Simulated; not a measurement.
# C6H5S (phs): levels of theory

Aim: for C6H5S (phs), compare levels of theory; the runs are relaxing the atoms and single point.

Program: an electronic-structure code. Level of theory: DFT PBE0, Gaussian basis def2-TZVPD, and further levels as typed in the inputs. These are calculated values, not measurements.

## Step 1: The system as given

Bond lengths: S1–C2 1.779 Å, C2–C3 1.398 Å, C3–C4 1.397 Å, C4–C5 1.394 Å, C5–C6 1.394 Å, C2–C7 1.398 Å, C6–C7 1.397 Å, C3–H8 1.087 Å, C4–H9 1.087 Å, C5–H10 1.087 Å, C6–H11 1.087 Å, C7–H12 1.087 Å. Angles (14 of 18 angles, heavy atoms first): S1–C2–C3 119.8°, S1–C2–C7 120.7°, C3–C2–C7 119.5°, C2–C3–C4 120.3°, C3–C4–C5 120.0°, C4–C5–C6 120.0°, C5–C6–C7 120.1°, C2–C7–C6 120.2°, C2–C3–H8 120.5°, C4–C3–H8 119.3°, C3–C4–H9 119.9°, C5–C4–H9 120.1°, C4–C5–H10 120.0°, C6–C5–H10 120.0°.

Structure file:

```xyz
12

S     2.7715   -0.2773   -0.7086
C     1.0432   -0.1399   -0.3088
C     0.2076   -1.2512   -0.4495
C    -1.1518   -1.1527   -0.1445
C    -1.6814    0.0585    0.2980
C    -0.8536    1.1720    0.4334
C     0.5061    1.0742    0.1288
H     0.6072   -2.2012   -0.7965
H    -1.7964   -2.0210   -0.2544
H    -2.7398    0.1352    0.5339
H    -1.2672    2.1181    0.7732
H     1.1351    1.9546    0.2321
```

## Step 2: Relaxing the atoms: C6H5S (phs), charge -1

File input.yaml:

```yaml
crystal:
  periodic: [false, false, false]
  atoms:
    - { symbol: S, position_ang: [2.77153, -0.27735, -0.7086] }
    - { symbol: C, position_ang: [1.04318, -0.13995, -0.30883] }
    - { symbol: C, position_ang: [0.20755, -1.25125, -0.44946] }
    - { symbol: C, position_ang: [-1.15177, -1.15273, -0.14448] }
    - { symbol: C, position_ang: [-1.68137, 0.05845, 0.29798] }
    - { symbol: C, position_ang: [-0.85364, 1.17203, 0.43344] }
    - { symbol: C, position_ang: [0.50608, 1.07417, 0.12884] }
    - { symbol: H, position_ang: [0.6072, -2.20119, -0.79646] }
    - { symbol: H, position_ang: [-1.79638, -2.02102, -0.25436] }
    - { symbol: H, position_ang: [-2.7398, 0.1352, 0.53387] }
    - { symbol: H, position_ang: [-1.26723, 2.11813, 0.77325] }
    - { symbol: H, position_ang: [1.13507, 1.95455, 0.23212] }
total_charge: -1
basis:
  gaussian: { orbitals: def2-TZVPD }
hamiltonian:
  xc: pbe0
relax:
  f_tol: 0.004
  max_steps: 80
output:
  orbitals: {}
```

Run with:

```
$ dft run input.yaml --threads 8 --pin off --max-ram 24576MiB --backend cpu --events-out ev --progress --plain --runs-dir out
```

What it wrote (excerpt; [...] marks lines left out):

```text
Warning: RAYON_NUM_THREADS=8 ignored (pool sized by the plan → 8); use --threads N
[...]
Functional definition: PBE0
[...]
1614 factors; their error is unknown
[...]
mean field -17131.26371364 eV, -629.5623294886 hartree, gradient 3.6e-5 eV, S^2 0.000000; 0 other end points of the search recorded, 0 dependent functions left out
[...]
reference -17131.26375939 eV, -629.5623311699 hartree; 29, 29 occupied and 284, 284 virtual orbitals, 1614 factors
relax step   1: F+E_penalty+E_count = -17131.26371364 eV  Δ(F+E_penalty+E_count) = +0.000e0 eV  max|allowed force component| = 2.156e0 eV/Å  Δτ_max = 0.0000 Å  (36 SCF iters, accepted)
[...]
relax step   4: F+E_penalty+E_count = -17131.34018405 eV  Δ(F+E_penalty+E_count) = -1.248e-2 eV  max|allowed force component| = 1.091e-2 eV/Å  Δτ_max = 0.0360 Å  (37 SCF iters, accepted)
[...]
relax step   5: F+E_penalty+E_count = -17131.34022546 eV  Δ(F+E_penalty+E_count) = -4.141e-5 eV  max|allowed force component| = 1.510e-3 eV/Å  Δτ_max = 0.0046 Å  (39 SCF iters, accepted)
1614 factors; their error is unknown
[...]
mean field -17131.34022546 eV, -629.5651412460 hartree, gradient 2.0e-5 eV, S^2 0.000000; 1 other end points of the search recorded, 0 dependent functions left out
[...]
reference -17131.34027141 eV, -629.5651429348 hartree; 29, 29 occupied and 284, 284 virtual orbitals, 1614 factors
Total energy: -17131.34027141 eV, -629.5651429348 hartree
Atom 0 at     2.761108    -0.264986    -0.703839 Å, force    -0.000026    -0.000277     0.000940 eV/Å
Atom 1 at     1.081328    -0.142721    -0.325213 Å, force    -0.000213     0.000447    -0.000644 eV/Å
Atom 2 at     0.197111    -1.239519    -0.444570 Å, force     0.000981     0.001083     0.000223 eV/Å
Atom 3 at    -1.149680    -1.139788    -0.141755 Å, force    -0.000955    -0.000157    -0.000237 eV/Å
Atom 4 at    -1.701047     0.060337     0.299914 Å, force     0.000629    -0.000309     0.000324 eV/Å
Atom 5 at    -0.853976     1.158266     0.427938 Å, force    -0.000845     0.000559    -0.000174 eV/Å
Atom 6 at     0.493131     1.061368     0.125636 Å, force     0.000887    -0.001510    -0.000477 eV/Å
Atom 7 at     0.609324    -2.183056    -0.787360 Å, force    -0.000644     0.000025    -0.000477 eV/Å
Atom 8 at    -1.784403    -2.016324    -0.252291 Å, force     0.000559    -0.000085     0.000117 eV/Å
Atom 9 at    -2.757258     0.137531     0.536805 Å, force    -0.000333    -0.000162     0.000581 eV/Å
Atom 10 at    -1.253365     2.110251     0.770880 Å, force     0.000377     0.000143    -0.000349 eV/Å
Atom 11 at     1.138146     1.927681     0.231164 Å, force    -0.000418     0.000244     0.000172 eV/Å
Dipole moment:    -1.254888     0.091453     0.282446 e Å
```

Run time: 23 s. Hardware: 8 threads of Intel Xeon 6975P-C (Granite Rapids), shared host; peak memory 1.3 GiB.

The steps of the relaxation:

```csv
step,energy from step 1 (eV),largest force component (eV/Å)
1,0.0000,2.1563
2,-0.0522,1.3036
3,-0.0640,0.4609
4,-0.0765,0.0109
5,-0.0765,0.0015
```

Step 1 is the start.

Before: Bond lengths: S1–C2 1.779 Å, C2–C3 1.398 Å, C3–C4 1.397 Å, C4–C5 1.394 Å, C5–C6 1.394 Å, C2–C7 1.398 Å, C6–C7 1.397 Å, C3–H8 1.087 Å, C4–H9 1.087 Å, C5–H10 1.087 Å, C6–H11 1.087 Å, C7–H12 1.087 Å. Angles (14 of 18 angles, heavy atoms first): S1–C2–C3 119.8°, S1–C2–C7 120.7°, C3–C2–C7 119.5°, C2–C3–C4 120.3°, C3–C4–C5 120.0°, C4–C5–C6 120.0°, C5–C6–C7 120.1°, C2–C7–C6 120.2°, C2–C3–H8 120.5°, C4–C3–H8 119.3°, C3–C4–H9 119.9°, C5–C4–H9 120.1°, C4–C5–H10 120.0°, C6–C5–H10 120.0°.

After: Bond lengths: S1–C2 1.726 Å, C2–C3 1.414 Å, C3–C4 1.384 Å, C4–C5 1.393 Å, C5–C6 1.393 Å, C2–C7 1.414 Å, C6–C7 1.384 Å, C3–H8 1.085 Å, C4–H9 1.088 Å, C5–H10 1.085 Å, C6–H11 1.088 Å, C7–H12 1.085 Å. Angles (14 of 18 angles, heavy atoms first): S1–C2–C3 122.3°, S1–C2–C7 122.3°, C3–C2–C7 115.3°, C2–C3–C4 122.3°, C3–C4–C5 121.1°, C4–C5–C6 117.9°, C5–C6–C7 121.1°, C2–C7–C6 122.3°, C2–C3–H8 117.6°, C4–C3–H8 120.1°, C3–C4–H9 119.2°, C5–C4–H9 119.7°, C4–C5–H10 121.1°, C6–C5–H10 121.1°.

## Step 3: Single point: MP2 on Hartree-Fock, Gaussian basis aug-cc-pVDZ

It takes the final geometry of step 2.

File input.yaml:

```yaml
crystal:
  periodic: [false, false, false]
  atoms:
    - { symbol: S, position_ang: [2.76110756, -0.26498551, -0.70383926] }
    - { symbol: C, position_ang: [1.08132823, -0.14272139, -0.32521293] }
    - { symbol: C, position_ang: [0.19711123, -1.2395194, -0.44456975] }
    - { symbol: C, position_ang: [-1.1496804, -1.13978829, -0.14175467] }
    - { symbol: C, position_ang: [-1.70104656, 0.06033706, 0.29991442] }
    - { symbol: C, position_ang: [-0.85397621, 1.15826584, 0.42793828] }
    - { symbol: C, position_ang: [0.4931312, 1.0613676, 0.1256359] }
    - { symbol: H, position_ang: [0.60932409, -2.18305583, -0.7873599] }
    - { symbol: H, position_ang: [-1.78440274, -2.016324, -0.2522912] }
    - { symbol: H, position_ang: [-2.7572578, 0.13753107, 0.53680509] }
    - { symbol: H, position_ang: [-1.25336485, 2.11025145, 0.77087971] }
    - { symbol: H, position_ang: [1.13814625, 1.92768139, 0.23116432] }
total_charge: -1
basis:
  gaussian: { orbitals: aug-cc-pVDZ }
correlation:
  method: mp2
```

Run with:

```
$ dft run input.yaml --threads 8 --pin off --max-ram 24576MiB --backend cpu --events-out ev --progress --plain --runs-dir out
```

What it wrote (excerpt; [...] marks lines left out):

```text
Warning: RAYON_NUM_THREADS=8 ignored (pool sized by the plan → 8); use --threads N
[...]
Functional definition: HF
[...]
2134 factors; integrals over basis functions are off by at most 4.1e-4 eV
[...]
mean field -17080.76564266 eV, -627.7065596090 hartree, gradient 2.4e-6 eV, S^2 0.000000; 0 other end points of the search recorded, 0 dependent functions left out; unrestricted orbitals would lower it
[...]
11 core orbitals not correlated: weight in the atoms' cores, before any rotation towards them, 1.000 or more for the frozen orbitals, at most 0.000 for the correlated occupied ones
reference -17080.76564266 eV, -627.7065596090 hartree; 18, 18 occupied and 181, 181 virtual orbitals, 2134 factors
second order -26.27743673 eV of doubles, -0.00000000 eV of singles
Total energy: -17107.04307939 eV, -628.6722375972 hartree
```

Run time: 3.1 s. Hardware: 8 threads of Intel Xeon 6975P-C (Granite Rapids), shared host; peak memory 0.76 GiB.

## Step 4: Single point: MP2 on Hartree-Fock, Gaussian basis aug-cc-pVTZ

It takes the final geometry of step 2.

input.yaml, as its differences from that of step 3:

```diff
@@ -17,3 +17,3 @@
 basis:
-  gaussian: { orbitals: aug-cc-pVDZ }
+  gaussian: { orbitals: aug-cc-pVTZ }
 correlation:
```

Run with:

```
$ dft run input.yaml --threads 8 --pin off --max-ram 24576MiB --backend cpu --events-out ev --progress --plain --runs-dir out
```

What it wrote (excerpt; [...] marks lines left out):

```text
Warning: RAYON_NUM_THREADS=8 ignored (pool sized by the plan → 8); use --threads N
[...]
[... 1 set-up line as earlier in the session ...]
[...]
2551 factors; integrals over basis functions are off by at most 7.9e-4 eV
[...]
mean field -17082.47400684 eV, -627.7693408348 hartree, gradient 4.1e-6 eV, S^2 0.000000; 0 other end points of the search recorded, 0 dependent functions left out; unrestricted orbitals would lower it
[...]
11 core orbitals not correlated: weight in the atoms' cores, before any rotation towards them, 1.000 or more for the frozen orbitals, at most 0.000 for the correlated occupied ones
reference -17082.47400684 eV, -627.7693408348 hartree; 18, 18 occupied and 412, 412 virtual orbitals, 2551 factors
second order -31.40934737 eV of doubles, -0.00000000 eV of singles
Total energy: -17113.88335421 eV, -628.9236130605 hartree
```

Run time: 13 s. Hardware: 8 threads of Intel Xeon 6975P-C (Granite Rapids), shared host; peak memory 2.9 GiB.

## Step 5: Single point: CCSD(T) on Hartree-Fock, Gaussian basis aug-cc-pVDZ

It takes the final geometry of step 2.

input.yaml, as its differences from that of step 4:

```diff
@@ -17,4 +17,6 @@
 basis:
-  gaussian: { orbitals: aug-cc-pVTZ }
+  gaussian: { orbitals: aug-cc-pVDZ }
 correlation:
-  method: mp2
+  method: ccsd_t
+output:
+  orbitals: {}
```

Run with:

```
$ dft run input.yaml --threads 8 --pin off --max-ram 24576MiB --backend cpu --events-out ev --progress --plain --runs-dir out
```

What it wrote (excerpt; [...] marks lines left out):

```text
Warning: RAYON_NUM_THREADS=8 ignored (pool sized by the plan → 8); use --threads N
[...]
[... 1 set-up line as earlier in the session ...]
[...]
2134 factors; integrals over basis functions are off by at most 4.1e-4 eV
[...]
mean field -17080.76564266 eV, -627.7065596090 hartree, gradient 2.4e-6 eV, S^2 0.000000; 0 other end points of the search recorded, 0 dependent functions left out; unrestricted orbitals would lower it
11 core orbitals not correlated: weight in the atoms' cores, before any rotation towards them, 1.000 or more for the frozen orbitals, at most 0.000 for the correlated occupied ones
reference -17080.76564266 eV, -627.7065596090 hartree; 18, 18 occupied and 181, 181 virtual orbitals, 2134 factors
second order -26.27743673 eV of doubles, -0.00000000 eV of singles
cycle   1  -26.31947853 eV  change   -4.2e-2 eV  update   1.4e-1
[...]
cycle  12  -27.24352830 eV  change   -1.4e-5 eV  update   1.7e-5
[...]
perturbative correction -1.35541014 eV, -0.0498104041 hartree
Total energy: -17109.36458110 eV, -628.7575512117 hartree
```

Run time: 22 s. Hardware: 8 threads of Intel Xeon 6975P-C (Granite Rapids), shared host; peak memory 4.1 GiB.

## Step 6: Single point: CCSD(T) on Hartree-Fock, Gaussian basis aug-cc-pVTZ

It takes the final geometry of step 2.

input.yaml, as its differences from that of step 5:

```diff
@@ -17,6 +17,4 @@
 basis:
-  gaussian: { orbitals: aug-cc-pVDZ }
+  gaussian: { orbitals: aug-cc-pVTZ }
 correlation:
   method: ccsd_t
-output:
-  orbitals: {}
```

Run with:

```
$ dft run input.yaml --threads 8 --pin off --max-ram 24576MiB --backend cpu --events-out ev --progress --plain --runs-dir out
```

What it wrote (excerpt; [...] marks lines left out):

```text
Warning: RAYON_NUM_THREADS=8 ignored (pool sized by the plan → 8); use --threads N
[...]
[... 1 set-up line as earlier in the session ...]
[...]
2551 factors; integrals over basis functions are off by at most 7.9e-4 eV
[...]
mean field -17082.47400684 eV, -627.7693408348 hartree, gradient 4.1e-6 eV, S^2 0.000000; 0 other end points of the search recorded, 0 dependent functions left out; unrestricted orbitals would lower it
11 core orbitals not correlated: weight in the atoms' cores, before any rotation towards them, 1.000 or more for the frozen orbitals, at most 0.000 for the correlated occupied ones
reference -17082.47400684 eV, -627.7693408348 hartree; 18, 18 occupied and 412, 412 virtual orbitals, 2551 factors
second order -31.40934737 eV of doubles, -0.00000000 eV of singles
cycle   1  -30.97982514 eV  change    4.3e-1 eV  update   1.4e-1
[...]
cycle  12  -32.02001108 eV  change   -5.2e-6 eV  update   2.2e-5
[...]
perturbative correction -1.85146611 eV, -0.0680401246 hartree
Total energy: -17116.34548403 eV, -629.0140946626 hartree
```

Wall time 15 min (8 threads of Intel Xeon 6975P-C (Granite Rapids), shared host); peak memory 13 GiB.

## Step 7: Results

```
step                                                level  energy (eV)  charge  2S+1 typed  ⟨S²⟩  dipole (D)    time
   2                      PBE0, Gaussian basis def2-TZVPD   -17131.340      -1           1  0.00         n/a    23 s
   3      MP2 on Hartree-Fock, Gaussian basis aug-cc-pVDZ   -17107.043      -1           1  0.00         n/a   3.1 s
   4      MP2 on Hartree-Fock, Gaussian basis aug-cc-pVTZ   -17113.883      -1           1  0.00         n/a    13 s
   5  CCSD(T) on Hartree-Fock, Gaussian basis aug-cc-pVDZ   -17109.365      -1           1  0.00         n/a    22 s
   6  CCSD(T) on Hartree-Fock, Gaussian basis aug-cc-pVTZ   -17116.345      -1           1  0.00         n/a  15 min
```

Totals of different systems or levels have different zeros; only balanced differences at one level mean anything.

**Reading.** The rows set the runs side by side; convergence of the settings was not tested in this session.
